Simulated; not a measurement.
# PdRuPt3: what a guessed cell relaxes into

Aim: relax a trial structure of PdRuPt3 and see where it ends.

Method: DFT PBE, scalar-relativistic, plane waves, PAW.

1 further run of the same task is left out (it didn't finish).

## (1) Starting point

The structure is cubic, space group Pm-3m (No. 221). The conventional cell has a = 3.957 Å, b = 3.957 Å, c = 3.957 Å, α = 90.00°, β = 90.00°, γ = 90.00°. Around Ru (site symmetry m-3m) lie 12 Pt at 2.80 Å. Pd (site symmetry m-3m) is surrounded by 6 Pt at 1.98 Å. Around Pt (site symmetry 4/mmm) lie 2 Pd at 1.98 Å.

Coordinates:

```cif
data_structure
_symmetry_space_group_name_H-M 'Pm-3m'
_symmetry_Int_Tables_number 221
_cell_length_a 3.9567
_cell_length_b 3.9567
_cell_length_c 3.9567
_cell_angle_alpha 90.000
_cell_angle_beta 90.000
_cell_angle_gamma 90.000
_cell_volume 61.94
loop_
_atom_site_label
_atom_site_type_symbol
_atom_site_symmetry_multiplicity
_atom_site_Wyckoff_symbol
_atom_site_fract_x
_atom_site_fract_y
_atom_site_fract_z
_atom_site_occupancy
Ru1 Ru 1 b 0.50000 0.50000 0.50000 1
Pd1 Pd 1 a 0.00000 0.00000 0.00000 1
Pt1 Pt 3 d 0.50000 0.00000 0.00000 1
```

The cell is invented: species swapped into a database cell of SrSnO3 (Pm-3m, No. 221), with Ru on the Sr sites, Pd on the Sn sites and Pt on the O sites. Lengths come from tabulated atomic sizes and are only a guess.

## (2) Probe: one point on a coarse mesh

The input, input.yaml:

```yaml
crystal:
  lattice:
    - [3.95671973, 0.0, 0.0]
    - [0.0, 3.95671973, 0.0]
    - [0.0, 0.0, 3.95671973]
  atoms:
    - { symbol: Ru, position: [0.5, 0.5, 0.5] }
    - { symbol: Pd, position: [0.0, 0.0, 0.0] }
    - { symbol: Pt, position: [0.5, 0.0, 0.0] }
    - { symbol: Pt, position: [0.0, 0.5, 0.0] }
    - { symbol: Pt, position: [0.0, 0.0, 0.5] }
basis:
  ecutwfc: 420
kpoints:
  mp_grid: { grid: [4, 4, 4] }
hamiltonian:
  xc: pbe
scf:
  occupations: { method: gaussian, width: 0.1 }
  lower_state_search: "off"
output:
  forces: true
  stress: true
  eigenvalues: true
```

Started as:

```sh
$ dft run input.yaml --threads 1 --pin off --max-ram 2560MiB --backend cpu --events-out ev --progress --plain --runs-dir out
```

Output, cut to the lines that bear on the results:

```text
[...]
SCF converged after 7 iterations
Free energy (F): -50391.179783 eV
[...]
E sigma→0 (E₀):  -50391.164183 eV
Entropy (-TS):   -0.031202 eV (-6.240 meV/atom)
Fermi energy:    28.566351 eV
[...]
--- Forces (eV/Å), atoms counted from 1 ---
  atom   1  Ru     0.00000000     0.00000000     0.00000000
  atom   2  Pd     0.00000000    -0.00000000    -0.00000000
  atom   3  Pt    -0.00000000    -0.00000000     0.00000000
  atom   4  Pt     0.00000000    -0.00000000    -0.00000000
  atom   5  Pt     0.00000000     0.00000000    -0.00000000
[...]
--- Stress (GPa, compression-positive) ---
      243.325608       0.000000       0.000000
        0.000000     243.325608       0.000000
        0.000000       0.000000     243.325608
  P = ⅓ Tr σ = 243.3256 GPa (2433.256 kbar)
--- Band table (eV; the first three rows and the last of 10) ---
[...]
```

Wall time 4 s (1 thread of Intel Xeon at 2.50GHz (Skylake/Cascade Lake), shared host); peak memory 0.36 GiB.

Read-out: pressure 243.3 GPa, largest force 0.00 eV/Å, gap on this mesh none (metal). A guess like this is first relaxed loosely on the coarse mesh.

## (3) Coarse relaxation

Edit input.yaml of step 2 so:

```diff
@@ -24 +24,6 @@
   eigenvalues: true
+relax:
+  adjacent_minimum: "off"
+  f_tol: 0.04
+  max_steps: 70
+  cell: { stress_tol: 0.4 }
```

Started as:

```sh
$ dft run input.yaml --threads 1 --pin off --max-ram 2560MiB --backend cpu --events-out ev --progress --plain --runs-dir out
```

Output:

```text
Warning: RAYON_NUM_THREADS=1 ignored (pool sized by the plan → 1); use --threads N
Engine: dft, x86_64-unknown-linux-gnu
Pseudopotentials: kind: paw
Pseudopotential: Ru, paw, valence charge 16, recommended cutoff 420 eV (normal), Ru.paw
Pseudopotential: Pd, paw, valence charge 18, recommended cutoff 420 eV (normal), Pd.paw
Pseudopotential: Pt, paw, valence charge 18, recommended cutoff 420 eV (normal), Pt.paw
Functional definition: PBE
  parameter kappa = 0.804
  parameter beta = 0.06672455060314922
  exchange = pbe_x(kappa = kappa, mu = beta*pi^2/3)
  correlation = pbe_c(beta = beta)
Crystal: 5 atoms, lattice volume = 61.945 Å³
Basis set: ecut = 420 eV, 1213 PW (Γ), exchange–correlation on 54×54×54 points (8 copies of the dense FFT grid, shifted against one another)
Bands: 53, of which v1, the nominal top of the filled ones, is band 44 counted from 1 (43 counted from 0)
Symmetry: 48 space group operations
Space group: Pm-3m (ITA 221), of the structure as read, at distance tolerance 4.0e-5 Å
k-points: 10 of 64
Non-local potential: Ru, projectors of the file, l = 0: 3, l = 1: 2, l = 2: 2, l = 3: 1
Non-local potential: Pd, projectors of the file, l = 0: 2, l = 1: 2, l = 2: 2, l = 3: 1
Non-local potential: Pt, projectors of the file, l = 0: 3, l = 1: 2, l = 2: 2, l = 3: 1
PAW form: soft (Blöchl's): semilocal exchange-correlation on the pseudo side does not see the compensation charge
PAW one-centre angular grid: Ru, 590 points (default); XC on 64 Gauss nodes
PAW one-centre angular grid: Pd, 590 points (default); XC on 64 Gauss nodes
PAW one-centre angular grid: Pt, 590 points (default); XC on 64 Gauss nodes
Initial density: superposition of atomic densities (neutral atoms: chi_scale 0, normalization atom), corrected by the library's trained network
Initial wavefunctions: pseudopotential atomic-orbital guess
Functional: x = pbe(κ = 0.804, μ = 0.2195149727645171), c = pbe(β = 0.06672455060314922)
SCF iter   1: F=—  HF=-50391.219587 eV  |F-HF|=—  |Δ(HF+E_count)|=         —  Δρ=2.30e-2  dr2=3.54e-1  ethr=1.77e-3  ⟨swp⟩=6.4  Hψ=1932  notcnv=0  defer=3
preconditioner: auto → Kerker (q_TF=auto, 2.893 Å⁻¹)  [metal: Δε(μ)=0.081 eV  Ē_g=10.212 eV  σ=0.100 eV  W_gap=0.41  n_scr=26 (ndim 8)  ℏωp=32.7 eV  f_vac=0.000  D(μ)=5.51/eV (n_scr^D=80)]
SCF iter   2: F=—  HF=-50391.186323 eV  |F-HF|=—  |Δ(HF+E_count)|=   3.33e-2  Δρ=9.90e-3  dr2=5.15e-2  ethr=4.03e-4  ⟨swp⟩=1.8  Hψ=632  notcnv=0  defer=5
SCF iter   3: F=—  HF=-50391.179844 eV  |F-HF|=—  |Δ(HF+E_count)|=   6.48e-3  Δρ=2.47e-3  dr2=2.64e-3  ethr=5.85e-5  ⟨swp⟩=2.0  Hψ=628  notcnv=0  defer=5
SCF iter   4: F=—  HF=-50391.179674 eV  |F-HF|=—  |Δ(HF+E_count)|=   1.70e-4  Δρ=5.54e-4  dr2=1.85e-4  ethr=3.00e-6  ⟨swp⟩=1.8  Hψ=672  notcnv=0  defer=5
SCF iter   5: F=—  HF=-50391.179667 eV  |F-HF|=—  |Δ(HF+E_count)|=   6.88e-6  Δρ=1.25e-4  dr2=1.12e-5  ethr=2.10e-7  ⟨swp⟩=1.4  Hψ=515  notcnv=0  defer=5
SCF iter   6: F=—  HF=-50391.179783 eV  |F-HF|=—  |Δ(HF+E_count)|=   1.17e-4  Δρ=2.18e-5  dr2=3.05e-7  ethr=1.27e-8  ⟨swp⟩=2.0  Hψ=835  notcnv=0  defer=5
SCF iter   7: F=-50391.179783 eV  HF=-50391.179783 eV  |F-HF|=9.20e-8  |Δ(HF+E_count)|=   5.16e-8  Δρ=8.25e-6  dr2=9.95e-8  ethr=1.14e-10  ⟨swp⟩=8.3  Hψ=2165  notcnv=0
SCF 1 converged in 7 iterations: F = -50391.179783 eV  dr2 = 9.95e-8
relax step   1: F+E_penalty+E_count = -50391.17978326 eV  Δ(F+E_penalty+E_count) = +0.000e0 eV  max|allowed force component| = 2.451e-29 eV/Å  Δτ_max = 0.0000 Å  P = +243.326 GPa  Ω = 61.945 Å³  (7 SCF iters, dr2 threshold 1.00e-7 eV, accepted)
Crystal: 5 atoms, lattice volume = 71.453 Å³
Basis set: ecut = 420 eV, 1365 PW (Γ), exchange–correlation on 54×54×54 points (8 copies of the dense FFT grid, shifted against one another)
Initial density: handed on by an earlier stage of this run
Initial wavefunctions: those handed on with the density
iter 1 solved again at ethr=2.50e-3 eV; its pass at ethr=3.10e-3 eV (dr2=2.20e0 eV) is discarded
SCF iter   1: F=—  HF=-50401.888437 eV  |F-HF|=—  |Δ(HF+E_count)|=         —  Δρ=3.41e-2  dr2=2.21e0  ethr=2.50e-3  ⟨swp⟩=1.0  Hψ=2613  notcnv=0
preconditioner: auto → Kerker (q_TF=auto, 2.825 Å⁻¹)  [metal: Δε(μ)=0.062 eV  Ē_g=8.779 eV  σ=0.100 eV  W_gap=0.33  n_scr=26 (ndim 8)  ℏωp=30.4 eV  f_vac=0.000  D(μ)=5.24/eV (n_scr^D=56)]
SCF iter   2: F=—  HF=-50401.794086 eV  |F-HF|=—  |Δ(HF+E_count)|=   9.44e-2  Δρ=1.79e-2  dr2=6.74e-1  ethr=2.50e-3  ⟨swp⟩=1.0  Hψ=530  notcnv=0
SCF iter   3: F=—  HF=-50401.741146 eV  |F-HF|=—  |Δ(HF+E_count)|=   5.29e-2  Δρ=3.03e-3  dr2=1.40e-2  ethr=7.66e-4  ⟨swp⟩=1.4  Hψ=551  notcnv=0
SCF iter   4: F=—  HF=-50401.738699 eV  |F-HF|=—  |Δ(HF+E_count)|=   2.45e-3  Δρ=8.26e-4  dr2=3.73e-4  ethr=1.59e-5  ⟨swp⟩=1.6  Hψ=652  notcnv=0
SCF iter   5: F=—  HF=-50401.738990 eV  |F-HF|=—  |Δ(HF+E_count)|=   2.91e-4  Δρ=2.69e-4  dr2=5.68e-5  ethr=4.24e-7  ⟨swp⟩=2.0  Hψ=916  notcnv=0
SCF iter   6: F=—  HF=-50401.738985 eV  |F-HF|=—  |Δ(HF+E_count)|=   4.81e-6  Δρ=8.18e-5  dr2=7.39e-6  ethr=6.46e-8  ⟨swp⟩=2.3  Hψ=701  notcnv=0
SCF iter   7: F=—  HF=-50401.738985 eV  |F-HF|=—  |Δ(HF+E_count)|=   1.06e-7  Δρ=2.27e-5  dr2=5.01e-7  ethr=8.40e-9  ⟨swp⟩=1.0  Hψ=509  notcnv=0
SCF iter   8: F=-50401.738985 eV  HF=-50401.738985 eV  |F-HF|=3.03e-9  |Δ(HF+E_count)|=   6.67e-9  Δρ=5.56e-6  dr2=1.93e-8  ethr=5.68e-10  ⟨swp⟩=7.4  Hψ=1764  notcnv=0
SCF 2 converged in 8 iterations: F = -50401.738985 eV  dr2 = 1.93e-8
relax step   2: F+E_penalty+E_count = -50401.73898499 eV  Δ(F+E_penalty+E_count) = -1.056e1 eV  max|allowed force component| = 3.787e-29 eV/Å  Δτ_max = 0.0000 Å  P = +125.614 GPa  Ω = 71.453 Å³  energy of the carried Pulay correction = -1.372e-2 eV  (8 SCF iters, dr2 threshold 5.00e-7 eV, accepted)
Crystal: 5 atoms, lattice volume = 81.888 Å³
Basis set: ecut = 420 eV, 1575 PW (Γ), exchange–correlation on 54×54×54 points (8 copies of the dense FFT grid, shifted against one another)
SCF iter   1: F=—  HF=-50407.614929 eV  |F-HF|=—  |Δ(HF+E_count)|=         —  Δρ=3.55e-2  dr2=3.02e0  ethr=3.10e-3  ⟨swp⟩=5.5  Hψ=1929  notcnv=0
preconditioner: auto → Kerker (q_TF=auto, 2.761 Å⁻¹)  [metal: Δε(μ)=0.080 eV  Ē_g=7.580 eV  σ=0.100 eV  W_gap=0.42  n_scr=26 (ndim 8)  ℏωp=28.4 eV  f_vac=0.000  D(μ)=5.34/eV (n_scr^D=56)]
SCF iter   2: F=—  HF=-50407.499620 eV  |F-HF|=—  |Δ(HF+E_count)|=   1.15e-1  Δρ=1.58e-2  dr2=6.66e-1  ethr=3.10e-3  ⟨swp⟩=1.0  Hψ=610  notcnv=0
SCF iter   3: F=—  HF=-50407.453528 eV  |F-HF|=—  |Δ(HF+E_count)|=   4.61e-2  Δρ=3.00e-3  dr2=1.21e-2  ethr=7.57e-4  ⟨swp⟩=1.0  Hψ=509  notcnv=0  defer=1
SCF iter   4: F=—  HF=-50407.450779 eV  |F-HF|=—  |Δ(HF+E_count)|=   2.75e-3  Δρ=7.72e-4  dr2=8.26e-4  ethr=1.38e-5  ⟨swp⟩=2.5  Hψ=783  notcnv=0  defer=2
SCF iter   5: F=—  HF=-50407.450638 eV  |F-HF|=—  |Δ(HF+E_count)|=   1.41e-4  Δρ=2.66e-4  dr2=6.97e-5  ethr=9.39e-7  ⟨swp⟩=2.2  Hψ=776  notcnv=0  defer=2
SCF iter   6: F=—  HF=-50407.451658 eV  |F-HF|=—  |Δ(HF+E_count)|=   1.02e-3  Δρ=1.49e-4  dr2=3.46e-5  ethr=7.92e-8  ⟨swp⟩=2.2  Hψ=727  notcnv=0  defer=2
SCF iter   7: F=—  HF=-50407.451658 eV  |F-HF|=—  |Δ(HF+E_count)|=   7.53e-7  Δρ=2.81e-5  dr2=5.96e-7  ethr=3.93e-8  ⟨swp⟩=1.0  Hψ=509  notcnv=0  defer=2
SCF iter   8: F=-50407.451658 eV  HF=-50407.451658 eV  |F-HF|=1.83e-7  |Δ(HF+E_count)|=   3.90e-8  Δρ=1.29e-5  dr2=2.22e-7  ethr=5.68e-10  ⟨swp⟩=7.7  Hψ=1668  notcnv=0
SCF 3 converged in 8 iterations: F = -50407.451658 eV  dr2 = 2.22e-7
relax step   3: F+E_penalty+E_count = -50407.45165752 eV  Δ(F+E_penalty+E_count) = -5.713e0 eV  max|allowed force component| = 1.392e-29 eV/Å  Δτ_max = 0.0000 Å  P = +57.227 GPa  Ω = 81.888 Å³  energy of the carried Pulay correction = -2.671e-2 eV  (8 SCF iters, dr2 threshold 5.00e-7 eV, accepted)
[... from here on, the SCF cycles and remarks between the steps are left out ...]
relax step   4: F+E_penalty+E_count = -50409.91772286 eV  Δ(F+E_penalty+E_count) = -2.466e0 eV  max|allowed force component| = 6.311e-30 eV/Å  Δτ_max = 0.0000 Å  P = +14.349 GPa  Ω = 93.597 Å³  energy of the carried Pulay correction = -3.926e-2 eV  (8 SCF iters, dr2 threshold 5.00e-7 eV, accepted)
relax step   5: F+E_penalty+E_count = -50410.14009792 eV  Δ(F+E_penalty+E_count) = -2.224e-1 eV  max|allowed force component| = 2.756e-29 eV/Å  Δτ_max = 0.0000 Å  P = -2.865 GPa  Ω = 100.298 Å³  energy of the carried Pulay correction = -4.565e-2 eV  (7 SCF iters, dr2 threshold 5.00e-7 eV, accepted)
relax step   6: F+E_penalty+E_count = -50410.15198085 eV  Δ(F+E_penalty+E_count) = -1.188e-2 eV  max|allowed force component| = 1.073e-29 eV/Å  Δτ_max = 0.0000 Å  P = -0.052 GPa  Ω = 99.117 Å³  energy of the carried Pulay correction = -4.456e-2 eV  (6 SCF iters, dr2 threshold 5.00e-7 eV, accepted)
relax step   7: F+E_penalty+E_count = -50410.71426350 eV  Δ(F+E_penalty+E_count) = -5.623e-1 eV  max|allowed force component| = 2.435e-29 eV/Å  Δτ_max = 0.0000 Å  P = +9.535 GPa  Ω = 99.117 Å³  stress off target by 9.54e0 GPa  SCF on the basis re-selected at this cell (its energy is not comparable with the rows above)  (7 SCF iters)
relax step   8: F+E_penalty+E_count = -50410.87565821 eV  Δ(F+E_penalty+E_count) = -1.614e-1 eV  max|allowed force component| = 1.573e-29 eV/Å  Δτ_max = 0.0000 Å  P = +3.751 GPa  Ω = 103.125 Å³  energy of the carried Pulay correction = -1.913e-3 eV  (7 SCF iters, dr2 threshold 5.00e-7 eV, accepted)
relax step   9: F+E_penalty+E_count = -50410.90982964 eV  Δ(F+E_penalty+E_count) = -3.417e-2 eV  max|allowed force component| = 1.320e-29 eV/Å  Δτ_max = 0.0000 Å  P = +0.480 GPa  Ω = 105.901 Å³  energy of the carried Pulay correction = -3.624e-3 eV  (7 SCF iters, dr2 threshold 5.00e-7 eV, accepted)
relax step  10: F+E_penalty+E_count = -50410.91020562 eV  Δ(F+E_penalty+E_count) = -3.760e-4 eV  max|allowed force component| = 9.151e-30 eV/Å  Δτ_max = 0.0000 Å  P = +0.030 GPa  Ω = 106.321 Å³  energy of the carried Pulay correction = -3.914e-3 eV  (6 SCF iters, dr2 threshold 5.00e-7 eV, accepted)
iter 1 solved again at ethr=1.23e-7 eV; its pass at ethr=3.10e-3 eV (dr2=1.09e-4 eV) is discarded
SCF iter   1: F=—  HF=-50410.912430 eV  |F-HF|=—  |Δ(HF+E_count)|=         —  Δρ=2.27e-4  dr2=4.67e-6  ethr=1.23e-7  ⟨swp⟩=3.0  Hψ=3166  notcnv=0
preconditioner: auto → Kerker (q_TF=auto, 2.644 Å⁻¹)  [metal: Δε(μ)=0.029 eV  Ē_g=5.622 eV  σ=0.100 eV  W_gap=0.16  n_scr=26 (ndim 8)  ℏωp=24.9 eV  f_vac=0.000  D(μ)=13.91/eV (n_scr^D=202)]
SCF iter   2: F=—  HF=-50410.912519 eV  |F-HF|=—  |Δ(HF+E_count)|=   8.94e-5  Δρ=1.16e-4  dr2=1.18e-6  ethr=5.31e-9  ⟨swp⟩=2.2  Hψ=784  notcnv=0
SCF iter   3: F=—  HF=-50410.912570 eV  |F-HF|=—  |Δ(HF+E_count)|=   5.05e-5  Δρ=6.98e-6  dr2=1.33e-8  ethr=1.34e-9  ⟨swp⟩=2.9  Hψ=965  notcnv=0
iter 4 did not close the SCF: its close was put off for the readings that it lacked (scf_convergence_deferred on its scf_iter line)
SCF iter   4: F=-50410.912570 eV  HF=-50410.912570 eV  |F-HF|=2.33e-10  |Δ(HF+E_count)|=   9.43e-8  Δρ=1.00e-6  dr2=8.94e-10  ethr=1.51e-11  ⟨swp⟩=2.5  Hψ=964  notcnv=0
iter 5 did not close the SCF: its close was put off for the readings that it lacked (scf_convergence_deferred on its scf_iter line)
SCF iter   5: F=-50410.912570 eV  HF=-50410.912570 eV  |F-HF|=2.91e-11  |Δ(HF+E_count)|=  3.93e-10  Δρ=4.41e-7  dr2=2.64e-10  ethr=1.02e-12  ⟨swp⟩=1.0  Hψ=530  notcnv=0
SCF iter   6: F=-50410.912570 eV  HF=-50410.912570 eV  |F-HF|=0.00e0  |Δ(HF+E_count)|=  6.55e-11  Δρ=1.29e-7  dr2=3.34e-11  ethr=1.00e-12  ⟨swp⟩=2.0  Hψ=1407  notcnv=0
SCF 11 converged in 6 iterations: F = -50410.912570 eV  dr2 = 3.34e-11
relax step  11: F+E_penalty+E_count = -50410.91257001 eV  Δ(F+E_penalty+E_count) = -2.364e-3 eV  max|allowed force component| = 1.504e-29 eV/Å  Δτ_max = 0.0000 Å  P = -0.041 GPa  Ω = 106.321 Å³  stress off target by 4.08e-2 GPa  SCF on the basis re-selected at this cell (its energy is not comparable with the rows above)  (6 SCF iters)
basis re-selected at this cell: Δ(F+E_penalty+E_count) = -2.364e-3 eV, ΔP = -0.071 GPa vs the last step (what re-selecting the basis moved, of the pressure what is left beyond the Pulay correction that the steps carried, after the strain that the cell walked since its last selection, with what the two solves' SCF thresholds leave and, on support functions, any second-order correction that the steps lacked; it is no measure of the basis error at this ecutwfc). This SCF's stress stands 4.08e-2 GPa from its target on what of the cell is left free (relax.cell.stress_tol is 4.00e-1 GPa) and its largest allowed force component is 1.50e-29 eV/Å (relax.f_tol is 4.00e-2 eV/Å): within both
SCF converged after 6 iterations
Free energy (F): -50410.912570 eV
Harris-Foulkes:  -50410.912570 eV  (|F-HF|=0.00e0)
Internal energy: -50410.843047 eV  (E = F + TS)
E sigma→0 (E₀):  -50410.877808 eV
Entropy (-TS):   -0.069523 eV (-13.905 meV/atom)
Fermi energy:    13.844060 eV
--- Per-component energies (eV) ---
  E_band       = -1286.525549
  E_kinetic    = 2936.056905
  E_local      = -11129.855873  (includes V_loc(G=0)·N_el)
  E_nonlocal   = 1170.688780
  E_hartree    = 4252.612468
  E_xc         = -1133.992249
  E_vxc        = -1344.595304  (∫ρ·V_xc dr)
  E_paw        = -35577.708615  (= ΣΔE_a)
  E_vpaw       = -1424.045193  (= ΣTr[D̂ρ^β])
  E_aug_tail   = 0.000564  (compensation charges beyond the density's cutoff)
  E_ewald      = -10928.645026
  E_smearing   = -0.069523  (= −TS)
  E_closure    = 0.000000  (closes the sum)
  Σ components = -50410.912570   (vs F -50410.912570, Δ=0.00e0)
--- Forces (eV/Å), atoms counted from 1 ---
  atom   1  Ru     0.00000000    -0.00000000     0.00000000
  atom   2  Pd     0.00000000     0.00000000     0.00000000
  atom   3  Pt     0.00000000    -0.00000000     0.00000000
  atom   4  Pt     0.00000000    -0.00000000     0.00000000
  atom   5  Pt    -0.00000000     0.00000000    -0.00000000
  max |Σ_I F_I| component: 3.00e-29 eV/Å
--- Stress (GPa, compression-positive) ---
       -0.040767       0.000000      -0.000000
        0.000000      -0.040767       0.000000
       -0.000000       0.000000      -0.040767
  P = ⅓ Tr σ = -0.0408 GPa (-0.408 kbar)
--- Band table (eV; the first three rows and the last of 10) ---
  k-point 0: bands = ["-83.6459", "-83.6437", "-83.6437", "-71.3409", "-58.0250", "-38.4668", "-38.4668", "-38.4668", "-37.7210", "-37.7210", "-37.7210", "-37.7138", "-37.7138", "-37.7138", "-36.8922", "-36.8922", "-36.8922", "-28.0016", "-28.0016", "-28.0016", "6.7638", "7.2917", "7.2917", "8.1472", "8.1472", "8.1472", "9.7202", "10.7587", "10.7587", "11.8241", "11.8241", "11.8241", "13.0547", "13.0547", "13.0547", "13.3754", "13.6266", "13.6266", "13.8193", "13.8193", "13.8193", "14.3127", "14.3127", "14.3127", "14.9447", "14.9447", "15.3595", "15.3595", "15.3595", "19.4713", "19.7356", "19.7356", "22.0890"]
  k-point 1: bands = ["-83.6456", "-83.6439", "-83.6437", "-71.3412", "-58.0250", "-38.4662", "-38.4662", "-38.3718", "-37.7238", "-37.7196", "-37.7196", "-37.7145", "-37.7145", "-37.7139", "-36.9967", "-36.8938", "-36.8938", "-28.0019", "-28.0016", "-28.0016", "7.0471", "7.3057", "7.9808", "8.1830", "8.4559", "8.4559", "10.0203", "10.8234", "11.0676", "11.7456", "11.9792", "11.9792", "12.1543", "12.1543", "12.9922", "13.0551", "13.1260", "13.5232", "13.5232", "13.6699", "13.7383", "13.8515", "13.8784", "13.8784", "14.2314", "14.2734", "14.6375", "16.7871", "16.7871", "18.8163", "19.6681", "21.2304", "21.2304"]
  k-point 2: bands = ["-83.6451", "-83.6443", "-83.6437", "-71.3416", "-58.0250", "-38.4655", "-38.4655", "-38.2586", "-37.7292", "-37.7174", "-37.7174", "-37.7160", "-37.7160", "-37.7140", "-37.1170", "-36.8953", "-36.8953", "-28.0021", "-28.0017", "-28.0017", "7.2191", "7.3193", "8.2202", "8.8955", "8.8955", "9.9430", "10.0312", "11.0303", "11.0872", "11.2492", "11.2492", "11.5664", "11.6662", "12.2437", "12.2437", "12.6530", "12.6666", "13.0555", "13.2807", "13.2807", "13.5830", "13.5830", "13.6179", "13.7306", "13.8912", "14.2270", "14.3484", "18.3909", "18.3943", "18.3943", "19.6055", "19.7804", "19.7804"]
  k-point 9: bands = ["-83.6443", "-83.6443", "-83.6443", "-71.3428", "-58.0249", "-38.2801", "-38.2477", "-38.2477", "-37.7302", "-37.7302", "-37.7302", "-37.7020", "-37.7020", "-37.7020", "-37.1290", "-37.1290", "-37.1290", "-28.0019", "-28.0019", "-28.0019", "9.5086", "9.5086", "9.5086", "10.0239", "10.0239", "10.0239", "10.0494", "10.0494", "10.5790", "11.3374", "11.3374", "11.3374", "11.5279", "11.5279", "11.5279", "12.3361", "12.3361", "12.4105", "13.1253", "13.1253", "13.1253", "13.4506", "13.4506", "13.4506", "14.0357", "14.0357", "15.4912", "15.4912", "15.4912", "15.8222", "15.8222", "15.8222", "18.0275"]
--- Relaxed structure (9 steps of the walk, 9 accepted, 2 SCFs on fresh bases) ---
  F+E_penalty+E_count = -50410.91257001 eV   max|allowed force component| = 1.504e-29 eV/Å   (the final SCF, on the basis selected at the relaxed cell)
  cell:  # Å, volume = 106.3208 Å³
    - [4.737393662640942, -6.0967719802008435e-33, 9.629649721936176e-34]
    - [-8.151097254213895e-33, 4.737393662640942, 2.680252505938903e-33]
    - [-2.6321042573292226e-33, 2.680252505938903e-33, 4.737393662640942]
  atoms:
    - { symbol: Ru, position: [0.5, 0.5, 0.5] }
    - { symbol: Pd, position: [-1.2675758929225193e-37, 1.0214879208859436e-37, 1.0140607180839604e-37] }
    - { symbol: Pt, position: [0.5, -2.784953372945453e-37, -2.7886669747402133e-37] }
    - { symbol: Pt, position: [-2.218257820409285e-36, 0.5, -2.788666974721611e-37] }
    - { symbol: Pt, position: [-1.964742640906454e-36, -2.7948563103795886e-37, 0.5] }
```

Wall time 57 s (1 thread of Intel Xeon at 2.50GHz (Skylake/Cascade Lake), shared host); peak memory 0.43 GiB.

The steps of the relaxation:

| step | energy from step 1 (eV/cell) | largest force component (eV/Å) | pressure (GPa) | volume (Å³) |
| --- | --- | --- | --- | --- |
| 1 | 0.0000 | 0.0000 | 243.33 | 61.94 |
| 2 | -10.5592 | 0.0000 | 125.61 | 71.45 |
| 3 | -16.2719 | 0.0000 | 57.23 | 81.89 |
| 4 | -18.7379 | 0.0000 | 14.35 | 93.60 |
| 5 | -18.9603 | 0.0000 | -2.86 | 100.30 |
| 6 | -18.9722 | 0.0000 | -0.05 | 99.12 |
| 7 | -19.5345 | 0.0000 | 9.54 | 99.12 |
| 8 | -19.6959 | 0.0000 | 3.75 | 103.12 |
| 9 | -19.7300 | 0.0000 | 0.48 | 105.90 |
| 10 | -19.7304 | 0.0000 | 0.03 | 106.32 |
| 11 | -19.7328 | 0.0000 | -0.04 | 106.32 |

Step 1 is the start. Steps 7, 11 each repeat the geometry before them on a plane-wave basis chosen anew, so the energy can jump there without any move.

|  | before | after | change |
| --- | --- | --- | --- |
| a (Å) | 3.957 | 4.737 | +19.7 % |
| b (Å) | 3.957 | 4.737 | +19.7 % |
| c (Å) | 3.957 | 4.737 | +19.7 % |
| volume (Å³/atom) | 12.39 | 21.26 | +71.6 % |
| shortest distance (Å) | 1.978 | 2.369 | +19.7 % |
| space group (0.01 Å) | Pm-3m | Pm-3m | same |

Forces and stress were held to the start's 48 operations: a distortion of lower symmetry was not tested.

(Continued in part 2 of 2.)
